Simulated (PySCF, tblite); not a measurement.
# C₆H₈F₃Ga: geometry, infrared bands and NMR shifts

Aim: predict the infrared bands and NMR shifts of C₆H₈F₃Ga (`FC(F)=C(F)C[C]1([GaH2])CC1`).

The runs use tblite 0.8.0 and PySCF 2.14.0, with density-fitted response routines of our own; the level of theory stands in each step. All values are computed, except where a source is named. Atoms count from 0, in the outputs and in this text.

## 1. The molecule as given

18 atoms, charge 0, multiplicity 1; geometry from: force field or distance geometry start.

Bonds of the start (Å): F0–C1 1.38, C1–F2 1.36, C1–C3 1.33, C3–F4 1.37, C3–C5 1.48, C5–C6 1.49, C6–Ga7 2.12, C6–C8 1.54, C8–C9 1.51, C9–C6 1.48, C5–H10 1.12, C5–H11 1.13, Ga7–H12 1.68, Ga7–H13 1.68, C8–H14 1.11, C8–H15 1.10, C9–H16 1.12, C9–H17 1.11.

## 2. Relaxing the molecule with GFN2-xTB

The job: settings as JSON, then the geometry in Å.

```
{"job": {"kind": "relax", "xc": "GFN2-xTB", "basis": "xTB"}, "charge": 0, "multiplicity": 1}
F      3.114400    -0.020400    -1.304700
C      2.593200     1.081900    -0.656600
F      3.116500     2.319800    -0.868800
C      1.601100     0.982700     0.217400
F      1.168700     2.130400     0.834000
C      0.920900    -0.270200     0.598100
C     -0.542900    -0.321600     0.324900
Ga    -1.931200     1.029500     1.185200
C     -0.962900    -1.765600    -0.002500
C     -1.129200    -0.639200    -0.995300
H      1.471700    -1.133100     0.152200
H      1.023500    -0.400900     1.717200
H     -2.267200     2.303100     0.137900
H     -3.464800     0.430300     0.839400
H     -1.820500    -2.099400     0.613700
H     -0.175200    -2.491100    -0.260700
H     -2.190200    -0.369600    -1.230400
H     -0.534600    -0.760100    -1.919300
```

Command:

```
OMP_NUM_THREADS=1 python probes_run.py task.json out
```

One launch serves the whole session: the jobs run in the order shown.

Standard output:

```text
step      E/eV     max force
  0    -875.77351    2.145
  1    -876.05787    1.689
  2    -876.33067    1.435
  3    -876.47718    1.292
  4    -876.66566    0.911
  5    -876.77912    0.773
  6    -876.84749    0.488
  7    -876.87616    0.372
  8    -876.90345    0.348
  9    -876.92328    0.379
 10    -876.94625    0.401
 11    -876.97298    0.491
 12    -877.00856    0.481
 13    -877.04850    0.456
 14    -877.08529    0.437
 15    -877.12095    0.427
 16    -877.15931    0.485
 17    -877.19326    0.395
 18    -877.21862    0.367
 19    -877.23758    0.291
 20    -877.25499    0.298
 21    -877.27047    0.299
 22    -877.28421    0.240
 23    -877.29647    0.269
 24    -877.30848    0.260
 25    -877.32043    0.264
 26    -877.33156    0.274
 27    -877.34091    0.213
 28    -877.34823    0.216
 29    -877.35360    0.222
 30    -877.35761    0.158
 31    -877.36046    0.105
 32    -877.36270    0.116
 33    -877.36470    0.103
 34    -877.36675    0.114
 35    -877.36863    0.101
 36    -877.37043    0.105
 37    -877.37230    0.134
 38    -877.37442    0.145
 39    -877.37683    0.151
 40    -877.37928    0.146
 41    -877.38157    0.128
 42    -877.38373    0.125
 43    -877.38583    0.095
 44    -877.38765    0.092
 45    -877.38906    0.089
 46    -877.39026    0.092
 47    -877.39152    0.092
 48    -877.39295    0.073
 49    -877.39433    0.083
 50    -877.39539    0.084
 51    -877.39617    0.079
 52    -877.39699    0.072
 53    -877.39794    0.070
 54    -877.39881    0.065
 55    -877.39940    0.060
 56    -877.39979    0.042
 57    -877.40016    0.044
 58    -877.40061    0.051
 59    -877.40115    0.061
 60    -877.40174    0.077
 61    -877.40235    0.065
 62    -877.40295    0.068
 63    -877.40351    0.055
 64    -877.40403    0.057
 65    -877.40453    0.060
 66    -877.40508    0.064
 67    -877.40582    0.068
 68    -877.40671    0.065
 69    -877.40768    0.068
 70    -877.40874    0.087
 71    -877.40999    0.091
 72    -877.41140    0.078
 73    -877.41283    0.091
 74    -877.41433    0.105
 75    -877.41619    0.157
 76    -877.41864    0.186
 77    -877.42152    0.225
 78    -877.42577    0.188
 79    -877.43212    0.184
 80    -877.43890    0.245
 81    -877.44445    0.211
 82    -877.44732    0.329
 83    -877.45143    0.205
 84    -877.45649    0.135
 85    -877.45966    0.118
 86    -877.46655    0.127
 87    -877.47028    0.132
 88    -877.47329    0.160
 89    -877.47600    0.147
 90    -877.47913    0.097
 91    -877.48120    0.096
 92    -877.48221    0.080
 93    -877.48348    0.069
 94    -877.48439    0.075
 95    -877.48518    0.070
 96    -877.48586    0.073
 97    -877.48670    0.085
 98    -877.48773    0.092
 99    -877.48875    0.095
100    -877.48967    0.091
101    -877.49069    0.077
102    -877.49198    0.078
103    -877.49356    0.092
104    -877.49525    0.084
105    -877.49663    0.073
106    -877.49746    0.054
107    -877.49793    0.042
108    -877.49831    0.044
109    -877.49867    0.036
110    -877.49900    0.046
111    -877.49941    0.045
112    -877.49987    0.035
113    -877.50026    0.037
114    -877.50057    0.039
115    -877.50087    0.038
116    -877.50125    0.036
117    -877.50165    0.039
118    -877.50198    0.045
119    -877.50226    0.041
120    -877.50259    0.042
121    -877.50308    0.052
122    -877.50389    0.059
123    -877.50509    0.078
124    -877.50668    0.101
125    -877.50850    0.104
126    -877.51038    0.104
127    -877.51175    0.114
128    -877.51344    0.117
129    -877.51516    0.106
130    -877.51829    0.096
131    -877.52040    0.105
132    -877.52444    0.122
133    -877.52710    0.132
134    -877.52965    0.155
135    -877.53259    0.125
136    -877.53530    0.104
137    -877.53803    0.101
138    -877.53985    0.123
139    -877.54315    0.141
140    -877.54615    0.115
141    -877.54848    0.113
142    -877.55046    0.107
143    -877.55193    0.114
144    -877.55387    0.121
145    -877.55584    0.102
146    -877.55788    0.158
147    -877.55971    0.106
148    -877.56152    0.080
149    -877.56295    0.090
150    -877.56380    0.076
151    -877.56495    0.070
152    -877.56596    0.057
153    -877.56651    0.045
154    -877.56696    0.054
155    -877.56753    0.058
156    -877.56803    0.051
157    -877.56845    0.034
158    -877.56870    0.021
159    -877.56884    0.027
160    -877.56897    0.024
161    -877.56916    0.025
162    -877.56940    0.026
163    -877.56961    0.027
164    -877.56977    0.024
165    -877.56995    0.026
166    -877.57019    0.036
167    -877.57047    0.032
168    -877.57073    0.040
169    -877.57091    0.030
170    -877.57108    0.033
171    -877.57127    0.031
172    -877.57152    0.039
173    -877.57177    0.040
174    -877.57200    0.038
175    -877.57228    0.041
176    -877.57265    0.054
177    -877.57315    0.071
178    -877.57376    0.066
179    -877.57447    0.056
180    -877.57526    0.055
181    -877.57597    0.045
182    -877.57647    0.045
183    -877.57674    0.031
184    -877.57692    0.021
185    -877.57701    0.018
186    -877.57707    0.016
187    -877.57713    0.016
188    -877.57718    0.014
189    -877.57723    0.015
190    -877.57725    0.015
191    -877.57726    0.007
```

Along the way: (not every step is listed)

```tsv
step	energy from step 0 (eV)	largest force (eV/Å)
0	0.0000	2.1455
1	-0.2844	1.6895
2	-0.5572	1.4346
3	-0.7037	1.2919
4	-0.8922	0.9112
5	-1.0056	0.7728
6	-1.0740	0.4882
7	-1.1027	0.3724
8	-1.1299	0.3484
25	-1.5469	0.2638
42	-1.6102	0.1254
59	-1.6276	0.0605
76	-1.6451	0.1860
93	-1.7100	0.0686
110	-1.7255	0.0459
127	-1.7382	0.1137
144	-1.7804	0.1211
161	-1.7957	0.0250
178	-1.8003	0.0662
186	-1.8036	0.0158
187	-1.8036	0.0158
188	-1.8037	0.0140
189	-1.8037	0.0149
190	-1.8037	0.0154
191	-1.8038	0.0071
```

Close pairs (by a distance rule), those that changed most:

```tsv
bond	before (Å)	after (Å)	change (Å)
Ga7–H12	1.683	1.561	-0.122
Ga7–H13	1.682	1.564	-0.119
C6–Ga7	2.120	2.033	-0.087
F0–C1	1.381	1.326	-0.055
C5–C6	1.490	1.533	+0.043
C1–F2	1.361	1.323	-0.038
C9–H16	1.120	1.085	-0.035
C6–C9	1.479	1.513	+0.034
```

The next job starts from the end point, and lists it.

## 3. Vibrational analysis with GFN2-xTB

The job: settings as JSON, then the geometry in Å.

```
{"job": {"kind": "ir", "xc": "GFN2-xTB", "basis": "xTB"}, "charge": 0, "multiplicity": 1}
F      3.241677     0.344521    -0.913438
C      2.375737     1.254577    -0.489327
F      2.745451     2.469163    -0.860119
C      1.305752     0.947399     0.229252
F      0.467092     1.981577     0.604024
C      0.798165    -0.392193     0.624048
C     -0.663201    -0.472859     0.167799
Ga    -1.686711     1.137545     0.869368
C     -1.194917    -1.845877    -0.145872
C     -0.887476    -0.905667    -1.264356
H      1.427465    -1.170137     0.186424
H      0.835070    -0.474751     1.717921
H     -2.551092     1.978619    -0.121469
H     -1.704402     1.492783     2.392233
H     -2.231714    -2.061585     0.078489
H     -0.536836    -2.692198    -0.002129
H     -1.719329    -0.465059    -1.804138
H     -0.029488    -1.119543    -1.887029
```

Standard output:

```text
mode    cm-1     km/mol
  1      37.5      0.64
  2      47.0      0.60
  3     104.2      2.50
  4     108.3      0.76
  5     159.8      6.07
  6     168.5      0.91
  7     215.0      5.91
  8     243.4      2.75
  9     260.9     17.01
 10     324.4      0.14
 11     342.3      9.95
 12     397.0     55.90
 13     415.9     78.13
 14     443.5     12.15
 15     457.7     26.41
 16     466.5    189.16
 17     501.9      9.04
 18     562.7     33.03
 19     685.6    394.44
 20     760.4     31.49
 21     802.5      1.37
 22     845.5      2.71
 23     896.5      6.58
 24     918.0      2.71
 25     973.8     24.06
 26     996.7    136.90
 27    1039.9     73.63
 28    1063.1     11.26
 29    1073.0     46.54
 30    1142.3     10.98
 31    1143.4     71.77
 32    1157.8     34.22
 33    1179.0     15.73
 34    1208.5    208.54
 35    1254.3     23.56
 36    1337.7      1.10
 37    1425.6      9.55
 38    1437.8      1.42
 39    1478.0      0.49
 40    1631.5    232.17
 41    1675.3    702.61
 42    1785.4     69.00
 43    2899.5     12.93
 44    2969.8     18.13
 45    3018.1     16.53
 46    3049.0     17.26
 47    3060.8     21.45
 48    3071.5     62.53
```

Which atoms move in the most intense modes:

```tsv
cm⁻¹	km/mol	atoms
416	78.1	H13 25 %, H12 24 %, C6 13 %
466	189.2	H13 47 %, H12 20 %, C1 15 %
686	394.4	H12 49 %, H13 48 %
997	136.9	H10 16 %, C3 15 %, C6 14 %, H15 13 %
1040	73.6	H17 20 %, H16 18 %, H14 13 %
1208	208.5	C1 72 %, F0 15 %, F2 12 %
1632	232.2	H13 59 %, H12 40 %
1675	702.6	H12 58 %, H13 40 %
```

## 4. NMR shieldings: PBE0/pcSseg-1

The job, as its differences from that of step 3:

```diff
@@ -1,2 +1,2 @@
-{"job": {"kind": "ir", "xc": "GFN2-xTB", "basis": "xTB"}, "charge": 0, "multiplicity": 1}
+{"job": {"kind": "nmr", "xc": "PBE0", "basis": "pcSseg-1"}, "charge": 0, "multiplicity": 1}
 F      3.241677     0.344521    -0.913438
```

Method: GIAO PBE0/pcSseg-1 NMR shielding, non-relativistic, gas phase.

Standard output:

```text
coarse grid: 74176 points
cycle   1  E = -2456.5143954999  dE =  9.964e-01  |g| = 1.187e+00  |ddm| = 4.061e+00
cycle   2  E = -2456.3657377743  dE =  1.487e-01  |g| = 1.532e+00  |ddm| = 1.537e+00
cycle   3  E = -2456.6720694195  dE = -3.063e-01  |g| = 1.490e-01  |ddm| = 1.007e+00
cycle   4  E = -2456.6751973196  dE = -3.128e-03  |g| = 7.625e-02  |ddm| = 1.449e-01
cycle   5  E = -2456.6760071312  dE = -8.098e-04  |g| = 1.089e-02  |ddm| = 6.007e-02
cycle   6  E = -2456.6760237064  dE = -1.658e-05  |g| = 6.452e-03  |ddm| = 1.434e-02
cycle   7  E = -2456.6760319920  dE = -8.286e-06  |g| = 7.404e-04  |ddm| = 5.870e-03
final grid: 158328 points
cycle   8  E = -2456.6759915588  dE =  4.564e-08  |g| = 1.085e-03  |ddm| = 2.750e-03
cycle   9  E = -2456.6759911178  dE =  4.410e-07  |g| = 1.796e-03  |ddm| = 2.293e-03
cycle  10  E = -2456.6759918078  dE = -6.899e-07  |g| = 1.258e-04  |ddm| = 1.464e-03
cycle  11  E = -2456.6759918112  dE = -3.495e-09  |g| = 2.984e-05  |ddm| = 1.422e-04
cycle  12  E = -2456.6759918114  dE = -1.546e-10  |g| = 5.193e-06  |ddm| = 2.766e-05
converged SCF energy = -2456.6759918114

GIAO shielding tensors (ppm)
atom      isotropic    diamagn.    paramagn.     s11        s22        s33       span
  0 F      295.627     474.282    -178.655    251.920    297.221    337.739     85.819
  1 C       20.352     250.934    -230.582    -40.141     43.617     57.581     97.722
  2 F      272.640     469.877    -197.237    247.291    281.971    288.658     41.366
  3 C       41.719     255.674    -213.955      5.676     46.257     73.223     67.547
  4 F      368.275     476.281    -108.006    332.909    371.146    400.770     67.861
  5 C      145.996     247.634    -101.639    124.978    144.465    168.544     43.566
  6 C      172.419     257.240     -84.820    133.574    164.396    219.289     85.715
  7 Ga    1282.190    2636.714   -1354.523   1195.218   1268.001   1383.351    188.133
  8 C      175.751     252.253     -76.502    145.994    175.217    206.041     60.047
  9 C      173.822     250.922     -77.100    132.966    176.505    211.996     79.029
 10 H       30.323      32.559      -2.236     25.481     29.151     36.336     10.855
 11 H       28.246      29.680      -1.435     23.958     25.904     34.875     10.916
 12 H       26.012      28.415      -2.403     20.366     21.390     36.278     15.912
 13 H       25.813      27.964      -2.151     19.589     21.738     36.112     16.522
 14 H       30.703      30.979      -0.276     24.027     27.230     40.852     16.825
 15 H       31.063      31.614      -0.552     25.043     28.290     39.854     14.811
 16 H       30.908      31.518      -0.609     24.690     27.416     40.619     15.929
 17 H       31.326      32.206      -0.880     26.062     28.444     39.471     13.409
```

It took 61 s on 1 thread of Arm Neoverse V1, shared host; peak memory 0.99 GiB.

The references, computed at this level on geometries of the same kind, shield at (ppm): 1H TMS 31.72, 13C TMS 186.9, 19F CFCl3 170.9. Their shielding less the atom's gives the shift. The references are single molecules in the gas phase, so shifts against H2O, NH3, PH3, H3PO4 or CFCl3 are not on the usual liquid scales and can be off by tens of ppm. Atoms listed in one row are averaged.

```tsv
atoms	environment	σ (ppm)	δ (ppm)
C1	fully substituted alkene carbon	20.4	166.6
C3	fully substituted alkene carbon	41.7	145.2
C5	allylic sp3 CH2	146.0	40.9
C6	three-membered-ring carbon	172.4	14.5
C8, C9	three-membered-ring carbon	174.8	12.1
H12, H13	hydrogen on a Ga bonded to C	25.91	5.80
H10, H11	hydrogen on an allylic sp3 CH2	29.28	2.43
H14, H16	hydrogen on a three-membered-ring carbon	30.81	0.91
H15, H17	hydrogen on a three-membered-ring carbon	31.19	0.52
F2	vinylic fluorine	272.6	-101.7
F0	vinylic fluorine	295.6	-124.7
F4	vinylic fluorine	368.3	-197.3
Ga7	Ga bonded to C, 2 H	1282	–
```

The run also stored atomic charges by several schemes (e):

```tsv
atoms	Mulliken	IAO	Hirshfeld	ESP fit
F0	-0.24	-0.24	-0.06	-0.14
C1	0.59	0.51	0.15	0.36
F2	-0.23	-0.23	-0.06	-0.14
C3	0.08	0.18	0.05	0.06
F4	-0.31	-0.22	-0.02	-0.11
C5	-0.07	-0.26	-0.08	-0.61
C6	-0.77	-0.26	-0.12	-0.05
Ga7	0.68	0.50	0.36	0.69
C8, C9	-0.14	-0.28	-0.10	-0.33
```

Mayer bond orders: F0–C1 1.01, C1–F2 1.02, C1–C3 1.76, C3–F4 0.81, C3–C5 1.02, C5–C6 1.01, C6–Ga7 0.63, C6–C8 0.98, C8–C9 0.98, C9–C6 0.92.

Ring of atoms C6, C8, C9: NICS(0) -43.5, NICS(1) -8.3, NICS(1)zz -22.1 ppm (means of both faces).

In rings of three or four atoms NICS is ruled by the nearby σ bonds, so it says little on aromaticity.

## 5. What came out

| quantity | value |
| --- | --- |
| strongest single infrared mode (GFN2-xTB) | 1675 cm⁻¹, 703 km/mol |
| zero-point energy (GFN2-xTB) | 73.2 kcal/mol |
| 13C shifts against TMS (PBE0/pcSseg-1, means over atoms taken as alike) | 166.6, 145.2, 40.9, 14.5, 12.1 ppm |
| 1H shifts against TMS (PBE0/pcSseg-1, means over atoms taken as alike) | 5.80, 2.43, 0.91, 0.52 ppm |
| 19F shifts against CFCl3 (PBE0/pcSseg-1) | -101.7, -124.7, -197.3 ppm |
| shieldings of Ga (PBE0/pcSseg-1) | Ga7 1282.2 ppm |

**Reading.** The optimisation took 191 steps and gained 1.804 eV; among the close pairs (by a distance rule), Ga7–H12 changed most, from 1.683 to 1.561 Å. No mode is imaginary among the 48: a minimum at this level. The strongest single mode, at 1675 cm⁻¹, moves mainly H12 and H13. GFN2-xTB is a fitted tight-binding method: band positions and strengths are rough. Its intensities can rank the bands wrongly. At PBE0/pcSseg-1: The largest span, 188 ppm, is at Ga7, where the paramagnetic term is -1355 ppm. Spin-orbit coupling is left out, which matters for shieldings and couplings at and beside the heavy atoms.
